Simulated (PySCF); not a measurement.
**C₆H₁₀S: a tour of settings**

Aim: see how C₆H₁₀S (`C=CCC(=C)SC`) answers to the choice of functional, basis, grid and SCF options, and what happens with inputs that are wrong on purpose.

The runs use PySCF 2.14.0, with density-fitted response routines of our own; the level of theory stands in each step. All values are computed, except where a source is named. Atoms count from 0, in the outputs and in this text.

**1. Starting geometry**

17 atoms, charge 0, multiplicity 1; geometry from: GFN2-xTB.

Bonds of the start (Å): C0–C1 1.32, C1–C2 1.50, C2–C3 1.51, C3–C4 1.33, C3–S5 1.77, S5–C6 1.81, C0–H7 1.08, C0–H8 1.08, C1–H9 1.08, C2–H10 1.09, C2–H11 1.09, C4–H12 1.08, C4–H13 1.07, C6–H14 1.09, C6–H15 1.09, C6–H16 1.09.

**2. Indirect couplings: PBE0/LANL2DZ**

What the job is given:

```
{"job": {"kind": "j", "xc": "PBE0", "basis": "LANL2DZ", "scf": {"damp": 2.0, "max_cycle": 53}}, "charge": 0, "multiplicity": 1}
C      2.387286     1.324354     1.030258
C      1.868900     0.149749     0.729366
C      1.312243    -0.209310    -0.616993
C     -0.165722    -0.470590    -0.499491
C     -0.684522    -1.679983    -0.345069
S     -1.092115     1.033665    -0.543621
C     -2.793900     0.499453    -0.217487
H      2.766246     1.544840     2.013655
H      2.455016     2.115764     0.302076
H      1.797658    -0.631241     1.475314
H      1.485989     0.609809    -1.316806
H      1.806306    -1.110536    -0.988492
H     -0.043934    -2.545463    -0.328388
H     -1.736667    -1.870396    -0.238504
H     -3.140111    -0.145307    -1.019876
H     -2.838940    -0.008292     0.741549
H     -3.390729     1.405516    -0.187403
```

With the program's defaults for keys left out, this is: PBE0/LANL2DZ indirect spin-spin coupling, non-relativistic, gas phase.

Started as:

```bash
> OMP_NUM_THREADS=1 python probes_run.py task.json out
```

One launch serves the whole session: the jobs run in the order shown.

Log:

```text
damping 2.00 in the first 6 cycles
final grid: 132720 points
cycle   1  E = -243.2996273772  dE = -4.221e-02  |g| = 1.474e+00  |ddm| = 5.318e+00
cycle   2  E = -232.3013899045  dE =  1.100e+01  |g| = 3.665e+00  |ddm| = 1.431e+01
cycle   3  E = -187.5312312856  dE =  4.477e+01  |g| = 6.403e+00  |ddm| = 2.316e+01
cycle   4  E = -130.9705939190  dE =  5.656e+01  |g| = 5.691e+00  |ddm| = 3.738e+01
cycle   5  E = -125.9978767096  dE =  4.973e+00  |g| = 5.168e+00  |ddm| = 3.496e+01
cycle   6  E = -110.3113067316  dE =  1.569e+01  |g| = 5.263e+00  |ddm| = 1.691e+02
cycle   7  E = -126.4554556631  dE = -1.614e+01  |g| = 6.473e+00  |ddm| = 1.597e+02
cycle   8  E = -201.0491523108  dE = -7.459e+01  |g| = 5.909e+00  |ddm| = 3.985e+01
cycle   9  E = -215.0017259754  dE = -1.395e+01  |g| = 5.273e+00  |ddm| = 3.470e+01
cycle  10  E = -228.1314977379  dE = -1.313e+01  |g| = 4.569e+00  |ddm| = 3.196e+01
cycle  11  E = -228.3239445803  dE = -1.924e-01  |g| = 4.595e+00  |ddm| = 1.292e+01
cycle  12  E = -228.2385252227  dE =  8.542e-02  |g| = 4.616e+00  |ddm| = 7.478e-01
cycle  13  E = -236.9745490181  dE = -8.736e+00  |g| = 3.473e+00  |ddm| = 2.110e+01
cycle  14  E = -234.4804182839  dE =  2.494e+00  |g| = 4.297e+00  |ddm| = 9.098e+00
cycle  15  E = -118.3176505528  dE =  1.162e+02  |g| = 6.645e+00  |ddm| = 1.626e+02
cycle  16  E = -241.9297204592  dE = -1.236e+02  |g| = 2.109e+00  |ddm| = 1.620e+02
cycle  17  E = -241.7866467027  dE =  1.431e-01  |g| = 2.266e+00  |ddm| = 6.120e+00
cycle  18  E = -242.5865845708  dE = -7.999e-01  |g| = 1.696e+00  |ddm| = 5.166e+00
cycle  19  E = -244.3070750029  dE = -1.720e+00  |g| = 4.191e-01  |ddm| = 3.187e+00
cycle  20  E = -244.3353595225  dE = -2.828e-02  |g| = 3.472e-01  |ddm| = 1.242e+00
cycle  21  E = -244.3709503018  dE = -3.559e-02  |g| = 7.290e-02  |ddm| = 4.942e-01
cycle  22  E = -244.3721038283  dE = -1.154e-03  |g| = 4.575e-02  |ddm| = 1.004e-01
cycle  23  E = -244.3726157833  dE = -5.120e-04  |g| = 2.358e-02  |ddm| = 5.341e-02
cycle  24  E = -244.3728048292  dE = -1.890e-04  |g| = 6.973e-03  |ddm| = 4.445e-02
cycle  25  E = -244.3728206968  dE = -1.587e-05  |g| = 2.310e-03  |ddm| = 1.437e-02
cycle  26  E = -244.3728222646  dE = -1.568e-06  |g| = 6.072e-04  |ddm| = 4.140e-03
cycle  27  E = -244.3728223505  dE = -8.591e-08  |g| = 2.710e-04  |ddm| = 1.025e-03
cycle  28  E = -244.3728223716  dE = -2.108e-08  |g| = 6.351e-05  |ddm| = 3.780e-04
cycle  29  E = -244.3728223726  dE = -1.022e-09  |g| = 1.831e-05  |ddm| = 9.283e-05
cycle  30  E = -244.3728223727  dE = -9.510e-11  |g| = 6.020e-06  |ddm| = 2.994e-05
converged SCF energy = -244.3728223727

Indirect spin-spin couplings (Hz)
  i      j    bonds     total        FC       PSO       DSO        SD
  0 C    1 C    1     86.016    96.037   -10.184     0.163         -
  0 C    2 C    2     -1.824    -1.438    -0.348    -0.039         -
  0 C    3 C    3      6.071     6.035     0.071    -0.036         -
  0 C    7 H    1    169.365   168.586     0.090     0.689         -
  0 C    8 H    1    169.802   169.046     0.024     0.732         -
  0 C    9 H    2     -3.925    -1.952    -1.454    -0.520         -
  0 C   10 H    3      6.324     6.598    -0.312     0.038         -
  0 C   11 H    3      8.963     9.312     0.049    -0.398         -
  1 C    2 C    1     53.286    54.230    -1.173     0.229         -
  1 C    3 C    2     -9.169    -8.964    -0.257     0.051         -
  1 C    4 C    3      4.614     4.613     0.019    -0.018         -
  1 C    5 S    3      0.006    -0.000     0.001     0.005         -
  1 C    7 H    2     -5.635    -3.502    -1.622    -0.511         -
  1 C    8 H    2     -8.317    -6.157    -1.675    -0.485         -
  1 C    9 H    1    175.550   174.776    -0.199     0.973         -
  1 C   10 H    2     -7.247    -6.951    -0.199    -0.098         -
  1 C   11 H    2    -10.822   -10.723    -0.026    -0.072         -
  1 C   12 H    4     -2.105    -2.067    -0.038     0.000         -
  1 C   13 H    4     -2.522    -2.357     0.068    -0.232         -
  2 C    3 C    1     56.923    57.869    -1.187     0.241         -
  2 C    4 C    2     -1.115    -0.801    -0.285    -0.029         -
  2 C    5 S    2     -0.004    -0.000    -0.011     0.008         -
  2 C    6 C    3      2.872     2.934    -0.031    -0.031         -
  2 C    7 H    3     11.793    12.207     0.046    -0.460         -
  2 C    8 H    3      8.573     8.690    -0.140     0.024         -
  2 C    9 H    2      2.991     3.225    -0.057    -0.177         -
  2 C   10 H    1    150.603   149.038     0.540     1.025         -
  2 C   11 H    1    152.011   150.399     0.604     1.007         -
  2 C   12 H    3      7.124     7.198    -0.128     0.054         -
  2 C   13 H    3      9.190     9.585     0.048    -0.443         -
  2 C   14 H    4     -0.487    -0.370     0.035    -0.152         -
  2 C   15 H    4     -0.483    -0.389     0.045    -0.139         -
  3 C    4 C    1     90.334    99.322    -9.179     0.191         -
  3 C    5 S    1     -0.124    -0.001    -0.182     0.058         -
  3 C    6 C    2     -0.611    -0.425    -0.230     0.044         -
  3 C    7 H    4     -2.510    -2.360     0.082    -0.233         -
  3 C    8 H    4     -2.420    -2.339     0.010    -0.092         -
  3 C    9 H    3      2.631     2.572    -0.010     0.070         -
  3 C   10 H    2     -8.945    -8.793    -0.121    -0.030         -
  3 C   11 H    2     -6.596    -6.430    -0.110    -0.056         -
  3 C   12 H    2     -3.214    -1.260    -1.551    -0.404         -
  3 C   13 H    2     -7.997    -6.014    -1.542    -0.441         -
  3 C   14 H    3      0.522     0.627    -0.183     0.078         -
  3 C   15 H    3      1.548     1.611    -0.173     0.110         -
  3 C   16 H    3      9.340     9.596    -0.046    -0.210         -
  4 C    5 S    2     -0.104     0.000    -0.096    -0.008         -
  4 C    6 C    3      3.551     3.635    -0.103     0.019         -
  4 C    7 H    5      0.277     0.418     0.074    -0.215         -
  4 C    9 H    4     -0.322    -0.368    -0.023     0.069         -
  4 C   10 H    3      6.943     7.314     0.067    -0.438         -
  4 C   11 H    3      5.977     6.165    -0.224     0.037         -
  4 C   12 H    1    173.077   171.903     0.379     0.796         -
  4 C   13 H    1    172.046   170.863     0.374     0.810         -
  4 C   14 H    4      0.893     0.861    -0.105     0.137         -
  4 C   15 H    4      0.812     0.761    -0.106     0.157         -
  5 S    6 C    1      0.120    -0.001     0.084     0.037         -
  5 S   10 H    3      0.044     0.000    -0.015     0.059         -
  5 S   11 H    3     -0.072    -0.000     0.031    -0.103         -
  5 S   12 H    3     -0.119    -0.000     0.003    -0.122         -
  5 S   13 H    3     -0.038    -0.000    -0.032    -0.006         -
  5 S   14 H    2     -0.023     0.000     0.014    -0.037         -
  5 S   15 H    2     -0.020     0.000     0.014    -0.034         -
  5 S   16 H    2     -0.000     0.000     0.030    -0.030         -
  6 C   10 H    4      0.429     0.487     0.049    -0.107         -
  6 C   11 H    4      1.565     1.697     0.084    -0.216         -
  6 C   12 H    4      0.718     0.917     0.077    -0.276         -
  6 C   13 H    4      0.931     0.718    -0.081     0.294         -
  6 C   14 H    1    152.267   151.301     0.419     0.547         -
  6 C   15 H    1    152.439   151.480     0.407     0.552         -
  6 C   16 H    1    149.416   148.453     0.455     0.507         -
  7 H    8 H    2     -6.763    -4.549     1.124    -3.339         -
  7 H    9 H    3     11.135    12.066    -0.299    -0.633         -
  7 H   10 H    4     -1.645    -0.405     0.387    -1.627         -
  7 H   11 H    4     -3.886    -2.720     0.450    -1.615         -
  7 H   12 H    6     -0.579    -0.066     0.216    -0.729         -
  7 H   13 H    6     -0.663    -0.086     0.241    -0.818         -
  7 H   14 H    7     -0.478    -0.035     0.218    -0.660         -
  7 H   15 H    7     -0.191    -0.000     0.069    -0.260         -
  7 H   16 H    7     -0.311    -0.016     0.131    -0.426         -
  8 H    9 H    3     14.909    17.748     0.387    -3.226         -
  8 H   10 H    4      0.172    -0.787    -0.701     1.661         -
  8 H   11 H    4     -3.858    -2.989     0.325    -1.194         -
  8 H   12 H    6     -0.603     0.010     0.282    -0.895         -
  8 H   13 H    6     -0.666    -0.038     0.271    -0.899         -
  8 H   14 H    7     -0.353    -0.026     0.167    -0.494         -
  8 H   15 H    7     -0.254    -0.001     0.106    -0.359         -
  8 H   16 H    7     -0.182    -0.018     0.076    -0.240         -
  9 H   10 H    3      8.418    10.375     0.803    -2.760         -
  9 H   11 H    3      4.751     4.948     0.146    -0.342         -
  9 H   12 H    5      0.566     0.138    -0.267     0.695         -
  9 H   13 H    5     -0.287     0.169     0.171    -0.627         -
  9 H   14 H    6     -0.348     0.015     0.228    -0.591         -
  9 H   16 H    6     -0.394    -0.001     0.200    -0.593         -
 10 H   11 H    2    -16.204   -14.971     0.748    -1.981         -
 10 H   12 H    4     -2.074    -1.036     0.411    -1.449         -
 10 H   13 H    4     -1.002     0.183     0.467    -1.653         -
 10 H   14 H    5     -0.388    -0.060     0.147    -0.475         -
 10 H   15 H    5     -0.609    -0.103     0.269    -0.774         -
 10 H   16 H    5     -0.201     0.158     0.192    -0.551         -
 11 H   12 H    4     -0.234    -1.135    -0.667     1.568         -
 11 H   13 H    4     -1.635    -0.475     0.381    -1.541         -
 11 H   14 H    5     -0.652    -0.217     0.244    -0.679         -
 11 H   15 H    5     -0.619    -0.087     0.315    -0.847         -
 12 H   13 H    2     -9.198    -7.214     1.109    -3.093         -
 12 H   14 H    5     -1.019    -0.373     0.236    -0.882         -
 12 H   15 H    5     -0.924    -0.309     0.222    -0.836         -
 12 H   16 H    5     -0.976     0.007     0.377    -1.360         -
 13 H   14 H    5      0.632    -0.660    -0.697     1.989         -
 13 H   15 H    5      0.648    -0.582    -0.668     1.898         -
 13 H   16 H    5     -0.888    -0.129     0.233    -0.992         -
 14 H   15 H    2    -14.111   -12.143     0.881    -2.848         -
 14 H   16 H    2    -17.896   -15.872     0.864    -2.889         -
 15 H   16 H    2    -18.072   -16.034     0.845    -2.884         -
```

Wall time 16 s (1 thread of Intel Xeon Platinum 8488C, shared host).

The run ended normally, but its values are not to be used for the molecule: the basis LANL2DZ leaves the core to a potential or lacks core functions, which properties at the nuclei need.

**3. TDDFT and polarisability: B97-2/pcSseg-0 in methanol**

The job, as its differences from that of step 2:

```diff
@@ -1,2 +1,2 @@
-{"job": {"kind": "j", "xc": "PBE0", "basis": "LANL2DZ", "scf": {"damp": 2.0, "max_cycle": 53}}, "charge": 0, "multiplicity": 1}
+{"job": {"kind": "uv", "xc": "B97-2", "basis": "pcSseg-0", "solvent": "methanol", "nstates": 1, "ntriplets": 5, "tda": true, "scf": {"aux": "def2-qzvpp-jkfit"}}, "charge": 0, "multiplicity": 1}
 C      2.387286     1.324354     1.030258
```

Method: TDA B97-2/pcSseg-0, vertical, IEF-PCM methanol (non-equilibrium linear response), core orbitals frozen in the response.

Log:

```text
final grid: 132720 points
cycle   1  E = -631.7371000826  dE =  6.158e-01  |g| = 2.996e-01  |ddm| = 4.163e+00
cycle   2  E = -631.7314721556  dE =  5.628e-03  |g| = 3.415e-01  |ddm| = 7.307e-01
cycle   3  E = -631.7602378105  dE = -2.877e-02  |g| = 7.756e-02  |ddm| = 3.943e-01
cycle   4  E = -631.7617957502  dE = -1.558e-03  |g| = 1.917e-02  |ddm| = 1.215e-01
cycle   5  E = -631.7618884151  dE = -9.266e-05  |g| = 5.204e-03  |ddm| = 2.793e-02
cycle   6  E = -631.7618953367  dE = -6.922e-06  |g| = 1.285e-03  |ddm| = 8.186e-03
cycle   7  E = -631.7618957141  dE = -3.774e-07  |g| = 4.742e-04  |ddm| = 1.714e-03
cycle   8  E = -631.7618957704  dE = -5.626e-08  |g| = 7.413e-05  |ddm| = 5.538e-04
cycle   9  E = -631.7618957718  dE = -1.377e-09  |g| = 1.857e-05  |ddm| = 1.123e-04
cycle  10  E = -631.7618957719  dE = -9.118e-11  |g| = 3.208e-06  |ddm| = 3.496e-05
converged SCF energy = -631.7618957719

Static polarisability (au): isotropic 94.784, principal 64.445 94.546 125.361

Singlet excitations
state   eV       nm        f      main configurations
  1   5.6732    218.5   0.05733   H->L 0.86, H->L+1 0.12

Triplet excitations (Tamm-Dancoff, eV): 4.2342 4.7758 5.9225 6.1052 6.6125
```

Run time: 8.8 s. Hardware: 1 thread of Intel Xeon Platinum 8488C, shared host.

Frontier orbitals and where they lie:

```tsv
orbital	eV	atoms
HOMO−3	-8.89	S5 66 %, C6 10 %, C3 8 %
HOMO−2	-8.48	C3 27 %, S5 24 %, C4 17 %
HOMO−1	-7.43	C0 48 %, C1 38 %, C3 5 %
HOMO	-6.20	S5 57 %, C4 31 %, C3 7 %
LUMO	0.01	C4 25 %, C0 24 %, C3 22 %
LUMO+1	1.02	C1 28 %, C3 24 %, C0 23 %
LUMO+2	1.60	S5 35 %, C6 35 %, C3 7 %
```

With each of the 1 states as a Gaussian band of 0.4 eV half-width at 1/e, the curve within the window shown has maxima at 219 nm (ε 2,300) L/(mol cm). Beyond the last state computed it falls off for lack of states. The curve at chosen wavelengths:

```
 nm  ε (L/mol/cm)
208          1323
209          1465
211          1739
212          1865
214          2081
215          2166
217          2283
218          2312
220          2311
221          2282
222          2236
224          2097
225          2008
227          1804
228          1692
230          1460
231          1343
232          1229
234          1010
235           908
237           722
238           639
240           493
241           430
243           323
244           278
```

Ground-state properties from the same run:

```tsv
property	computed
dipole moment (D)	1.97
polarisability (Å³)	14.05
HOMO–LUMO gap (eV)	6.21
−ε(HOMO) (eV)	6.20
```

(Continued in part 2 of 2.)
